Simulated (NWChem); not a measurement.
# Correlation energy of pyrazole (C3H4N2)

```
C
N 1 1.3529
H 2 1.0118 1 127.16
N 2 1.3280 3 119.26 1 180.00
C 4 1.3255 2 104.60 3 180.00
C 1 1.3811 2 105.98 3 180.00
H 6 1.0871 1 127.42 2 180.00
H 1 1.0880 2 122.03 3 0.00
H 5 1.0897 4 119.83 2 180.00
```
Charge 0, spin multiplicity 1.

Program: NWChem. The geometry was optimised at PBE0/def2-SVP, a minimum by its harmonic frequencies.

Basis set: STO-3G. Each correlation energy counts from its own Hartree-Fock reference.

The correlated methods keep 5 core orbitals frozen. Coupled-cluster values serve here as a point of comparison, not as the truth.

```csv
method,correlation energy (mHa)
CR-CCSD[T],-343.9
CCSD,(withheld)
CCSD(T),-345.6
CCSD+T(CCSD),-345.9
MP2,-288.2
CCSDT,(withheld)
CR-CCSD(T),-343.6
SCS-MP2,(withheld)
```

Q: Fill in the missing entries.

A: 
- CCSD, correlation energy (mHa): -337.7
- CCSDT, correlation energy (mHa): -346.5
- SCS-MP2, correlation energy (mHa): -294.0
